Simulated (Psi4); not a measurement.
# SVWN5/def2-SVP (core potential) run of SnGeH6 (SMILES [GeH3][SnH3])

What is the energy change on altering one bond length of SnGeH6 at SVWN5/def2-SVP (core potential)? 

The results are computed with Psi4 1.11.

2 further runs of the same task are left out: 2 set aside as unsound or not needed. Runs told in other sessions of the task aren't counted.

**1. The system as given**

The species is SnGeH6 (8 atoms), meant as a singlet with charge 0. As SMILES, `[GeH3][SnH3]`. The shape is that of a PBE0-D4/def2-TZVP optimisation.

Bond lengths: Ge1–Sn2 2.595 Å, Ge1–H3 1.538 Å, Ge1–H4 1.538 Å, Ge1–H5 1.538 Å, Sn2–H6 1.707 Å, Sn2–H7 1.707 Å, Sn2–H8 1.707 Å. Some angles: Ge1–Sn2–H6 110.4°, Ge1–Sn2–H7 110.5°, Ge1–Sn2–H8 110.4°, Sn2–Ge1–H3 110.4°, Sn2–Ge1–H4 110.4°, Sn2–Ge1–H5 110.4°, H6–Sn2–H7 108.5°, H6–Sn2–H8 108.5°, H7–Sn2–H8 108.5°, H3–Ge1–H4 108.5°.

**2. The energy at SVWN5/def2-SVP (core potential)**

Contents of geh6sn.dat:

```
memory 2.2 GB

molecule mol {
  0 1
  Ge    -1.42504247     0.54008373    -1.96777181
  Sn     1.42012918    -0.54858749     1.87517523
  H     -3.45971059     2.47043896    -1.20847986
  H     -2.74652795    -1.84928599    -2.96120084
  H      0.16535104     1.67524221    -4.11828014
  H     -0.35451262    -1.76273653     4.28060762
  H      3.64906115    -2.72914247     1.04653033
  H      2.92510707     2.09589524     2.94816173
  units au
  symmetry c1
}

set basis def2-SVP
set reference rks
set puream true
set e_convergence 1e-09
set d_convergence 1e-08
set scf_type pk
set dft_radial_points 99
set dft_spherical_points 590

energy_value, wavefunction = energy("scf", dft_functional={"name": "SVWN5", "x_functionals": {"LDA_X": {}}, "c_functionals": {"LDA_C_VWN": {}}}, return_wfn=True)
oeprop(wavefunction, "WIBERG_LOWDIN_INDICES", "QUADRUPOLE", "MAYER_INDICES", title="SCF")
```

Launch:

```console
$ psi4 -i geh6sn.dat -o geh6sn.out -n 1
```

geh6sn.out:

```text
[...]
    !!!  WARNING: ECP capability is in beta. Please check occupations closely.  !!!
[...]
  Running in c1 symmetry.
[...]
  Nuclear repulsion =  223.743527044746543
[...]
  Multiplicity = 1
[...]
  Nalpha       = 30
  Nbeta        = 30
[...]
    Number of basis functions: 88
[...]
   @RKS iter   1: -2289.34789217299476   -2.40831e+00   2.88972e-02 DIIS/ADIIS
[...]
   @RKS iter  12: -2291.06695019621111   -1.31877e-11   6.79359e-09 DIIS
[...]
    Orbital Energies [Eh]
    ---------------------
    Doubly Occupied:
       1A   -396.273834     2A    -49.071733     3A    -43.755484
       4A    -43.755074     5A    -43.755074     6A     -5.942171
       7A     -4.875189     8A     -4.178442     9A     -4.177373
      10A     -4.177372    11A     -3.258693    12A     -3.258000
      13A     -3.257999    14A     -1.102804    15A     -1.102803
      16A     -1.102041    17A     -1.100279    18A     -1.100279
      19A     -0.933438    20A     -0.933437    21A     -0.931434
      22A     -0.928618    23A     -0.928618    24A     -0.521166
      25A     -0.459095    26A     -0.313521    27A     -0.313514
      28A     -0.285808    29A     -0.285796    30A     -0.255508
[...]
  @RKS Final Energy: -2291.06695019621111
   => Energetics <=
    Nuclear Repulsion Energy =            223.7435270447465427
    One-Electron Energy =               -3720.1522757037087104
    Two-Electron Energy =                1300.9554799866205030
    DFT Exchange-Correlation Energy =     -95.6136815238691185
    Empirical Dispersion Energy =           0.0000000000000000
    VV10 Nonlocal Energy =                  0.0000000000000000
    Total Energy =                      -2291.0669501962111099
[...]
 Multipole Moments:
 ------------------------------------------------------------------------------------
     Multipole            Electronic (a.u.)      Nuclear  (a.u.)        Total (a.u.)
 ------------------------------------------------------------------------------------
 L = 1.  Multiply by 2.5417464519 to convert [e a0] to [Debye]
 Dipole X            :         33.7033786          -33.7272120           -0.0238334
 Dipole Y            :        -12.8961578           12.9052945            0.0091367
 Dipole Z            :         45.5198343          -45.5524115           -0.0325772
 Magnitude           :                                                    0.0413858
 L = 2.  Multiply by 1.3450342976 to convert [e a0^2] to [Debye ang]
 Quadrupole XX       :       -201.6691737          166.4983359          -35.1708378
 Quadrupole XY       :         54.2826617          -54.2077471            0.0749146
[...]
```

It took 6.6 s on 1 thread of AMD EPYC 9R45 (Zen 5), shared host; peak memory 0.57 GiB.

**3. The distorted shape: energy and forces at SVWN5/def2-SVP (core potential)**

Contents of calc.inp:

```
memory 2.2 GB

molecule m {
  0 1
  Ge    -1.006600     0.105576    -0.699873
  Sn     0.499000    -0.470524     1.333727
  H     -2.083300     1.127076    -0.298073
  H     -1.705900    -1.158824    -1.225573
  H      0.087500     0.886500    -2.179300
  H     -0.440100    -1.113024     2.606627
  H      1.678500    -1.624424     0.895227
  H      1.295400     0.928876     1.901527
  symmetry c1
  no_reorient
  no_com
}

set basis def2-SVP
set reference rks
set puream true
set e_convergence 1e-09
set d_convergence 1e-08
set scf_type pk
set dft_radial_points 99
set dft_spherical_points 590

result, w = gradient('scf', dft_functional={"name": "SVWN5", "x_functionals": {"LDA_X": {}}, "c_functionals": {"LDA_C_VWN": {}}}, return_wfn=True)
print_variables()
```

Launch:

```console
$ psi4 calc.inp calc.out -n 1
```

calc.out:

```text
[...]
    !!!  WARNING: ECP capability is in beta. Please check occupations closely.  !!!
[...]
  Running in c1 symmetry.
[...]
  Nuclear repulsion =  220.817860951868454
[...]
  Multiplicity = 1
[...]
  Nalpha       = 30
  Nbeta        = 30
[...]
    Number of basis functions: 88
[...]
   @RKS iter   1: -2289.16770148275691   -2.39678e+00   2.91462e-02 ADIIS/DIIS
[...]
   @RKS iter  13: -2291.03338903205804   -7.27596e-12   5.95284e-09 DIIS
[...]
    Orbital Energies [Eh]
    ---------------------
    Doubly Occupied:
       1A   -396.284553     2A    -49.081242     3A    -43.765411
       4A    -43.764715     5A    -43.764434     6A     -5.951771
       7A     -4.879078     8A     -4.188533     9A     -4.186996
      10A     -4.186293    11A     -3.262782    12A     -3.261827
      13A     -3.261766    14A     -1.111438    15A     -1.111383
      16A     -1.110575    17A     -1.109610    18A     -1.109053
      19A     -0.937280    20A     -0.937267    21A     -0.935497
      22A     -0.932507    23A     -0.932470    24A     -0.516572
      25A     -0.457715    26A     -0.317919    27A     -0.299713
      28A     -0.288883    29A     -0.274262    30A     -0.254541
[...]
  @RKS Final Energy: -2291.03338903205804
   => Energetics <=
    Nuclear Repulsion Energy =            220.8178609518684539
    One-Electron Energy =               -3714.0015353756862169
    Two-Electron Energy =                1297.6900610262705413
    DFT Exchange-Correlation Energy =     -95.5397756345110452
    Empirical Dispersion Energy =           0.0000000000000000
    VV10 Nonlocal Energy =                  0.0000000000000000
    Total Energy =                      -2291.0333890320580394
[...]
 Multipole Moments:
 ------------------------------------------------------------------------------------
     Multipole            Electronic (a.u.)      Nuclear  (a.u.)        Total (a.u.)
 ------------------------------------------------------------------------------------
 L = 1.  Multiply by 2.5417464519 to convert [e a0] to [Debye]
 Dipole X            :         42.2183764          -42.3319439           -0.1135675
 Dipole Y            :         14.8843217          -14.9797003           -0.0953785
 Dipole Z            :        -16.1507230           16.3395037            0.1887807
 Magnitude           :                                                    0.2400683
[...]
  -Total Gradient:
     Atom            X                  Y                   Z
    ------   -----------------  -----------------  -----------------
       1       -0.034151889190    -0.019319400949     0.033697849807
       2        0.000919068858    -0.001897390735     0.005067022876
       3        0.001300925731    -0.003221375636     0.001213997788
       4        0.000497289096     0.001725148913     0.003211060104
       5        0.031472958834     0.022124931241    -0.041706135504
       6        0.002162541804     0.001016410178    -0.001737083873
       7       -0.001378176053     0.001610481973     0.000854927395
       8       -0.000825804763    -0.002039209256    -0.000602676281
[...]
```

Wall time 11 s (1 thread of AMD EPYC 9R45 (Zen 5), shared host); peak memory 0.57 GiB.

**4. Results**

Level: SVWN5/def2-SVP (core potential).

| quantity | value |
| --- | --- |
| first shape: total energy | -2291.06695 Eh |
| first shape: dipole moment | 0.11 D |
| first shape: HOMO energy | -6.95 eV |
| first shape: LUMO energy | -0.95 eV |
| first shape: HOMO–LUMO gap | 6.00 eV |
| distorted shape: total energy | -2291.03339 Eh |
| distorted shape: dipole moment | 0.61 D |
| distorted shape: HOMO energy | -6.93 eV |
| distorted shape: LUMO energy | -1.93 eV |
| distorted shape: HOMO–LUMO gap | 5.00 eV |
| distorted shape: largest force on an atom | 2.918 eV/Å |
| energy change with the Ge1–H5 bond stretched from 1.538 to 1.999 Å | 0.913 eV |

What this shows: With the Ge1–H5 bond stretched from 1.538 to 1.999 Å the energy rises by 0.91 eV (21.1 kcal/mol). The first shape isn't relaxed at this level, so the change isn't measured from a minimum.
